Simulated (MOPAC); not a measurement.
**RbF (SMILES [F][Rb]): PM3**

What is the adiabatic ionisation energy of RbF at PM3? 

The calculation is run with MOPAC 23.2.5.

4 further runs of the same task are left out: 4 set aside as unsound or not needed.

### 1 The molecule

RbF has 2 atoms, charge 0, and is taken as a singlet. As SMILES, `[F][Rb]`. All atoms were displaced at random from a relaxed shape. The run starts from this shape.

Bond lengths: F1–Rb2 2.205 Å.

### 2 A structure relaxation at PM3

Input file input.mop:

```
PM3 CHARGE=0 GNORM=0.02 DISP MULLIK PRECISE CYCLES=300 AUX(PRECISION=6) THREADS=1

[F][Rb]
F     -0.014501 +1    -0.013154 +1    -0.011882 +1
Rb    -0.009204 +1     0.021198 +1     2.193274 +1
```

Run with:

```sh
$ mopac input.mop
```

input.out:

```text
MOPAC v23.2.5
PM3 CALCULATION RESULTS

 *  PM3        - The PM3 Hamiltonian to be used
 *
 *
 *
 *                 CHARGE ON SYSTEM = 0
 *
 *
 *
 *  PRECISE    - TIGHTER CRITERIA TO BE USED
 *  THREADS=1  - MULTI-THREADING NOT USED
 *  CYCLES=    - DO A MAXIMUM OF 300 STEPS
 *  GNORM      - EXIT WHEN GRADIENT NORM DROPS BELOW 0.020
 *  AUX        - OUTPUT AUXILIARY INFORMATION
 *  DISP       - PRINT DISPERSION AND HYDROGEN BOND ENERGIES
 *  MULLIK     - THE MULLIKEN ANALYSIS TO BE PERFORMED
PM3 CHARGE=0 GNORM=0.02 DISP MULLIK PRECISE CYCLES=300 AUX(PRECISION=6) THREADS=1

 [F][Rb]
   ATOM   CHEMICAL          X               Y               Z
  NUMBER   SYMBOL      (ANGSTROMS)     (ANGSTROMS)     (ANGSTROMS)

     1       F         -0.01450100  *  -0.01315400  *  -0.01188200  *
     2      Rb         -0.00920400  *   0.02119800  *   2.19327400  *

          CARTESIAN COORDINATES

    NO.       ATOM           X           Y           Z

     1         F         -0.0145     -0.0132     -0.0119
     2        Rb         -0.0092      0.0212      2.1933

           Empirical Formula: F Rb  =     2 atoms

      MOLECULAR POINT GROUP   :   C*v

      RHF CALCULATION, NO. OF DOUBLY OCCUPIED LEVELS = 4

          Geometry optimization using EF

          DIAGONAL MATRIX USED AS START HESSIAN

 CYCLE:     1 TIME:   0.000 TIME LEFT:  2.00D  GRAD.:    15.915 HEAT: -69.74396
 CYCLE:     2 TIME:   0.000 TIME LEFT:  2.00D  GRAD.:    10.327 HEAT: -69.91899
 CYCLE:     3 TIME:   0.000 TIME LEFT:  2.00D  GRAD.:     0.847 HEAT: -70.09660
 CYCLE:     4 TIME:   0.008 TIME LEFT:  2.00D  GRAD.:     0.054 HEAT: -70.09771
 CYCLE:     5 TIME:   0.000 TIME LEFT:  2.00D  GRAD.:     0.001 HEAT: -70.09771

     GRADIENT =  0.00058 IS LESS THAN CUTOFF =  0.02000

 -------------------------------------------------------------------------------
 PM3 CHARGE=0 GNORM=0.02 DISP MULLIK PRECISE CYCLES=300 AUX(PRECISION=6) THREADS=1

 [F][Rb]

     GEOMETRY OPTIMISED USING EIGENVECTOR FOLLOWING (EF).
     SCF FIELD WAS ACHIEVED

                              PM3 CALCULATION

          FINAL HEAT OF FORMATION =        -70.09771 KCAL/MOL =    -293.28883 KJ/MOL

          TOTAL ENERGY            =     -10303.86859 KCAL/MOL = ELECTRONIC ENERGY + CORE-CORE REPULSION
          ENERGY OF ATOMS         =      10233.77088 KCAL/MOL
                              SUM =        -70.09771 KCAL/MOL
          DISPERSION ENERGY       =          0.00000 KCAL/MOL
                              SUM =        -70.09771 KCAL/MOL = FINAL HEAT OF FORMATION

          TOTAL ENERGY            =       -446.81803 EV
          ELECTRONIC ENERGY       =       -484.82999 EV
          CORE-CORE REPULSION     =         38.01196 EV
          COSMO AREA              =        182.28 SQUARE ANGSTROMS
          COSMO VOLUME            =        228.04 CUBIC ANGSTROMS

          GRADIENT NORM           =          0.00058          =       0.00041 PER ATOM
          IONIZATION POTENTIAL    =          9.518117 EV
          HOMO LUMO ENERGIES (EV) =         -9.518  3.057
          NO. OF FILLED LEVELS    =          4
          MOLECULAR WEIGHT        =        104.4662         POINT GROUP:  C*v

          MOLECULAR DIMENSIONS (Angstroms)

            Atom       Atom       Distance
           Rb     2    F     1     2.26995
           Rb     2    F     1     0.00000
            F     1   Rb     2     0.00000

          SCF CALCULATIONS        =          6

          WALL-CLOCK TIME         =      0.008 SECONDS
          COMPUTATION TIME        =      0.009 SECONDS

   ATOM   CHEMICAL          X               Y               Z
  NUMBER   SYMBOL      (ANGSTROMS)     (ANGSTROMS)     (ANGSTROMS)

     1       F         -0.01451693  *  -0.01335920  *  -0.04414240  *
     2      Rb         -0.00918807  *   0.02140320  *   2.22553440  *

                             CARTESIAN COORDINATES

   1    F       -0.014516929    -0.013359203    -0.044142401
   2   Rb       -0.009188071     0.021403203     2.225534401

           Empirical Formula: F Rb  =     2 atoms

      MOLECULAR POINT GROUP   :   C*v

                  EIGENVALUES
 -12.88091  -9.59318  -9.51812  -9.51812   3.05709   4.38075   4.77486   4.77486

              NET ATOMIC CHARGES AND DIPOLE CONTRIBUTIONS

  ATOM NO.   TYPE          CHARGE      No. of ELECS.   s-Pop       p-Pop
    1          F          -0.798255        7.7983     1.84793     5.95032
    2         Rb           0.798255        0.2017     0.00723     0.19451
 DIPOLE           X         Y         Z       TOTAL
 POINT-CHG.     0.020     0.133     8.702     8.703
 HYBRID         0.000     0.000     0.024     0.024
 SUM            0.020     0.134     8.727     8.728

          ATOMIC ORBITAL ELECTRON POPULATIONS

     Atom    s        px        py        pz
    1  F   1.84793   1.97932   1.97932   1.99168
    2 Rb   0.00723   0.02068   0.02071   0.15312

           MULLIKEN POPULATION ANALYSIS

        MULLIKEN POPULATIONS AND CHARGES

      NO.  ATOM   POPULATION      CHARGE
        1    F     7.809193     -0.809193
        2   Rb     0.190807      0.809193

 *                    *
 * JOB ENDED NORMALLY *
 *                    *

 TOTAL JOB TIME:             0.01 SECONDS

 == MOPAC DONE ==
```

Run time: 0.02 s. Hardware: 1 thread of Arm Neoverse V1, shared host.

The path in brief:

| step | energy from the first frame kept (eV) | largest force (eV/Å) |
| --- | --- | --- |
| 0 | 0.0000 | 0.4880 |
| 1 | -0.0076 | 0.3167 |
| 2 | -0.0153 | 0.0260 |
| 3 | -0.0153 | 0.0017 |
| 4 | -0.0153 | 0.0000 |

After the run. Bond lengths: F1–Rb2 2.270 Å.

### 3 The doublet cation: a structure relaxation at PM3

Input file mol.mop:

```
PM3 CYCLES=300 CHARGE=1 DISP DOUBLET GNORM=0.05 UHF THREADS=1 AUX(PRECISION=6)
FRb, PM3

F     -0.014517 1    -0.013359 1    -0.044142 1
Rb    -0.009188 1     0.021403 1     2.225534 1
```

Run with:

```sh
$ mopac mol.mop
```

mol.out:

```text
MOPAC v23.2.5
PM3 CALCULATION RESULTS

 *  PM3        - The PM3 Hamiltonian to be used
 *  DOUBLET    - SPIN STATE DEFINED AS A DOUBLET
 *  UHF        - UNRESTRICTED HARTREE-FOCK CALCULATION
 *
 *
 *
 *                 CHARGE ON SYSTEM = +1
 *
 *
 *
 *  THREADS=1  - MULTI-THREADING NOT USED
 *  CYCLES=    - DO A MAXIMUM OF 300 STEPS
 *  GNORM      - EXIT WHEN GRADIENT NORM DROPS BELOW 0.050
 *  AUX        - OUTPUT AUXILIARY INFORMATION
 *  DISP       - PRINT DISPERSION AND HYDROGEN BOND ENERGIES
PM3 CYCLES=300 CHARGE=1 DISP DOUBLET GNORM=0.05 UHF THREADS=1 AUX(PRECISION=6)
 FRb, PM3

   ATOM   CHEMICAL          X               Y               Z
  NUMBER   SYMBOL      (ANGSTROMS)     (ANGSTROMS)     (ANGSTROMS)

     1       F         -0.01451700  *  -0.01335900  *  -0.04414200  *
     2      Rb         -0.00918800  *   0.02140300  *   2.22553400  *

          CARTESIAN COORDINATES

    NO.       ATOM           X           Y           Z

     1         F         -0.0145     -0.0134     -0.0441
     2        Rb         -0.0092      0.0214      2.2255

           Empirical Formula: F Rb  =     2 atoms

      MOLECULAR POINT GROUP   :   C*v

 DOUBLET STATE CALCULATION

          UHF CALCULATION, NO. OF ALPHA ELECTRONS =    4
                           NO. OF BETA  ELECTRONS =    3

          Geometry optimization using EF

          DIAGONAL MATRIX USED AS START HESSIAN

 CYCLE:     1 TIME:   0.000 TIME LEFT:  2.00D  GRAD.:    60.177 HEAT:  131.5468
 CYCLE:     2 TIME:   0.000 TIME LEFT:  2.00D  GRAD.:    10.091 HEAT:  125.1657
 CYCLE:     3 TIME:   0.000 TIME LEFT:  2.00D  GRAD.:     4.345 HEAT:  124.8712
 CYCLE:     4 TIME:   0.000 TIME LEFT:  2.00D  GRAD.:     0.533 HEAT:  124.7969
 CYCLE:     5 TIME:   0.000 TIME LEFT:  2.00D  GRAD.:     0.062 HEAT:  124.7955
 CYCLE:     6 TIME:   0.000 TIME LEFT:  2.00D  GRAD.:     0.002 HEAT:  124.7955

     GRADIENT =  0.00156 IS LESS THAN CUTOFF =  0.05000

 -------------------------------------------------------------------------------
 PM3 CYCLES=300 CHARGE=1 DISP DOUBLET GNORM=0.05 UHF THREADS=1 AUX(PRECISION=6)
 FRb, PM3

     GEOMETRY OPTIMISED USING EIGENVECTOR FOLLOWING (EF).
     SCF FIELD WAS ACHIEVED

                              PM3 CALCULATION

          FINAL HEAT OF FORMATION =        124.79548 KCAL/MOL =     522.14428 KJ/MOL

          TOTAL ENERGY            =     -10108.97540 KCAL/MOL = ELECTRONIC ENERGY + CORE-CORE REPULSION
          ENERGY OF ATOMS         =      10233.77088 KCAL/MOL
                              SUM =        124.79548 KCAL/MOL
          DISPERSION ENERGY       =          0.00000 KCAL/MOL
                              SUM =        124.79548 KCAL/MOL = FINAL HEAT OF FORMATION

          TOTAL ENERGY            =       -438.36666 EV
          ELECTRONIC ENERGY       =       -471.75974 EV
          CORE-CORE REPULSION     =         33.39308 EV
          COSMO AREA              =        182.44 SQUARE ANGSTROMS
          COSMO VOLUME            =        229.39 CUBIC ANGSTROMS

          GRADIENT NORM           =          0.00156          =       0.00110 PER ATOM
          IONIZATION POTENTIAL    =         21.690106 EV
          ALPHA SOMO LUMO (EV)    =        -21.890 -3.908
          BETA  SOMO LUMO (EV)    =        -21.690 -7.561
          NO. OF ALPHA ELECTRONS  =          4
          NO. OF BETA  ELECTRONS  =          3
          MOLECULAR WEIGHT        =        104.4662         POINT GROUP:  C*v

          MOLECULAR DIMENSIONS (Angstroms)

            Atom       Atom       Distance
           Rb     2    F     1     2.65967
           Rb     2    F     1     0.00000
            F     1   Rb     2     0.00000

          SCF CALCULATIONS        =          7

          WALL-CLOCK TIME         =      0.016 SECONDS
          COMPUTATION TIME        =      0.009 SECONDS

   ATOM   CHEMICAL          X               Y               Z
  NUMBER   SYMBOL      (ANGSTROMS)     (ANGSTROMS)     (ANGSTROMS)

     1       F         -0.01463901  *  -0.01483746  *  -0.23900043  *
     2      Rb         -0.00906599  *   0.02288146  *   2.42039243  *

                             CARTESIAN COORDINATES

   1    F       -0.014639012    -0.014837457    -0.239000435
   2   Rb       -0.009065988     0.022881457     2.420392434

           Empirical Formula: F Rb  =     2 atoms

      MOLECULAR POINT GROUP   :   C*v

          ALPHA EIGENVALUES
 -27.18015 -22.28860 -21.96461 -21.89043  -3.90774  -2.34786  -2.15045  -2.14236

           BETA EIGENVALUES
 -26.46242 -21.76255 -21.69011  -7.56132  -3.90511  -2.35186  -2.15220  -2.04966

              NET ATOMIC CHARGES AND DIPOLE CONTRIBUTIONS

  ATOM NO.   TYPE          CHARGE      No. of ELECS.   s-Pop       p-Pop
    1          F           0.054086        6.9459     1.95689     4.98902
    2         Rb           0.945914        0.0541     0.00017     0.05392
 DIPOLE           X         Y         Z       TOTAL
 POINT-CHG.     0.003     0.023     1.632     1.632
 HYBRID         0.000     0.000     0.021     0.021
 SUM            0.003     0.024     1.653     1.653

          ATOMIC ORBITAL ELECTRON POPULATIONS

     Atom    s        px        py        pz
    1  F   1.95689   1.99524   0.99801   1.99577
    2 Rb   0.00017   0.00476   0.00224   0.04692

                    (SZ)    =    0.500000
                    (S**2)  =    0.750031

          ATOMIC ORBITAL SPIN POPULATIONS

    Atom   Total    s     px     py     pz
         Atomic
    1  F  0.9995  0.002  0.000  0.998  0.000
    2 Rb  0.0005 -0.000 -0.000  0.002 -0.002

 *                    *
 * JOB ENDED NORMALLY *
 *                    *

 TOTAL JOB TIME:             0.02 SECONDS

 == MOPAC DONE ==
```

It took 0.02 s on 1 thread of Arm Neoverse V1, shared host.

The path in brief:

| step | energy from the first frame kept (eV) | largest force (eV/Å) |
| --- | --- | --- |
| 0 | 0.0000 | 1.8452 |
| 1 | -0.2767 | 0.3094 |
| 2 | -0.2895 | 0.1332 |
| 3 | -0.2927 | 0.0163 |
| 4 | -0.2928 | 0.0019 |
| 5 | -0.2928 | 0.0000 |

After the run. Bond lengths: F1–Rb2 2.660 Å.

### 4 Results

At PM3:

```
                                                               quantity           value
                                    run 1, PM3: total energy at the end    -16.42026 Eh
                                              run 1, PM3: dipole moment          8.73 D
                                                run 1, PM3: HOMO energy        -9.52 eV
                                                run 1, PM3: LUMO energy         3.06 eV
                                              run 1, PM3: HOMO–LUMO gap        12.58 eV
                                                run 1, PM3: bond length         2.270 Å
                                          run 1, PM3: heat of formation  -70.1 kcal/mol
                                doublet cation: total energy at the end    -16.10968 Eh
                             doublet cation: HOMO energy (over α and β)       -21.69 eV
                             doublet cation: LUMO energy (over α and β)        -7.56 eV
                                            doublet cation: bond length         2.660 Å
                                      doublet cation: heat of formation  124.8 kcal/mol
                                                   doublet cation: ⟨S²⟩           0.750
adiabatic ionisation energy (to the doublet cation, no zero-point term)        8.451 eV
```

**Reading.** The adiabatic ionisation energy (to the doublet cation, no zero-point term) is 8.45 eV (195 kcal/mol). The optimisation (run 1, PM3) took 4 steps and changed the energy by -0.015 eV. The optimisation (doublet cation) took 5 steps and changed the energy by -0.293 eV.
